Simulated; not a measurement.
A first try at an active-space calculation of BGeH3O, SMILES [BH]1[O][GeH2]1, using the program through its Python package.

The cells in order, each with its output:

In [1]:
```python
import dft
```

In [2]:
```python
molecule = (
    dft.Crystal.molecule()
    .atom("B", [-0.589, -1.1716, -0.0922])
    .atom("O", [0.6783, -0.8677, 0.4513])
    .atom("Ge", [0.1609, 0.7797, 0.0987])
    .atom("H", [-1.2217, -1.6782, -0.911])
    .atom("H", [1.1018, 1.3303, -1.0315])
    .atom("H", [-0.0882, 1.5435, 1.4385])
)

calculation = molecule.calculation()
calculation = calculation.basis("def2-SVP")
calculation = calculation.correlation(active_electrons=4, active_orbitals=5)
for method in ["sc_nevpt2"]:
    rep = (calculation if method is None else calculation.correlation(method)).run(threads=1).report
    space = rep["configurations"]
    state = space["states"][0]
    print(method or "casscf", f"total {rep['free_energy_ev'] / 27.211386246:.6f} Ha, active-space state {state['energy']['hartree']:.6f} Ha, mean field {rep['reference_energy_ev'] / 27.211386246:.6f} Ha")
    print("  determinants", state["n_determinants"], " natural occupations", [round(n, 3) for n in space["natural_occupations"]])
print("effectively unpaired electrons, sum of min(n, 2 - n):", round(sum(min(n, 2 - n) for n in space["natural_occupations"]), 3))
```
```text
Traceback (most recent call last):
  File "<cell 2>", line 12, in <module>
    calculation = calculation.basis("def2-SVP")
  ...
dft.errors.InputError: .basis: cutoff (an energy: a number in eV, or e.g. 30 * az.Ry) is a number, got 'def2-SVP'
```

Why does it end like this?

The fault: the basis name must go under gaussian=. The correction:

```diff
--- before
+++ after
@@
 calculation = molecule.calculation()
-calculation = calculation.basis("def2-SVP")
+calculation = calculation.basis(gaussian="def2-SVP")
 calculation = calculation.correlation(active_electrons=4, active_orbitals=5)
```

Notebook, run cell by cell (the value of a cell's last expression is shown):

(earlier cells as before)

```python
molecule = (
    dft.Crystal.molecule()
    .atom("B", [-0.589, -1.1716, -0.0922])
    .atom("O", [0.6783, -0.8677, 0.4513])
    .atom("Ge", [0.1609, 0.7797, 0.0987])
    .atom("H", [-1.2217, -1.6782, -0.911])
    .atom("H", [1.1018, 1.3303, -1.0315])
    .atom("H", [-0.0882, 1.5435, 1.4385])
)

calculation = molecule.calculation()
calculation = calculation.basis(gaussian="def2-SVP")
calculation = calculation.correlation(active_electrons=4, active_orbitals=5)
for method in ["sc_nevpt2"]:
    rep = (calculation if method is None else calculation.correlation(method)).run(threads=1).report
    space = rep["configurations"]
    state = space["states"][0]
    print(method or "casscf", f"total {rep['free_energy_ev'] / 27.211386246:.6f} Ha, active-space state {state['energy']['hartree']:.6f} Ha, mean field {rep['reference_energy_ev'] / 27.211386246:.6f} Ha")
    print("  determinants", state["n_determinants"], " natural occupations", [round(n, 3) for n in space["natural_occupations"]])
print("effectively unpaired electrons, sum of min(n, 2 - n):", round(sum(min(n, 2 - n) for n in space["natural_occupations"]), 3))
```

    sc_nevpt2 total -2176.744387 Ha, active-space state -2176.318901 Ha, mean field -2176.257750 Ha
      determinants 100  natural occupations [1.975, 1.966, 0.034, 0.024, 0.002]
    effectively unpaired electrons, sum of min(n, 2 - n): 0.119

What to keep in mind:
- Total energies depend on the basis set; only differences at equal settings carry meaning.
- The geometry is a force-field or estimated start, not a minimum of this method, and the basis set is short of its limit. The active space starts as a window about the frontier orbitals and is then optimised, not chosen by chemistry.
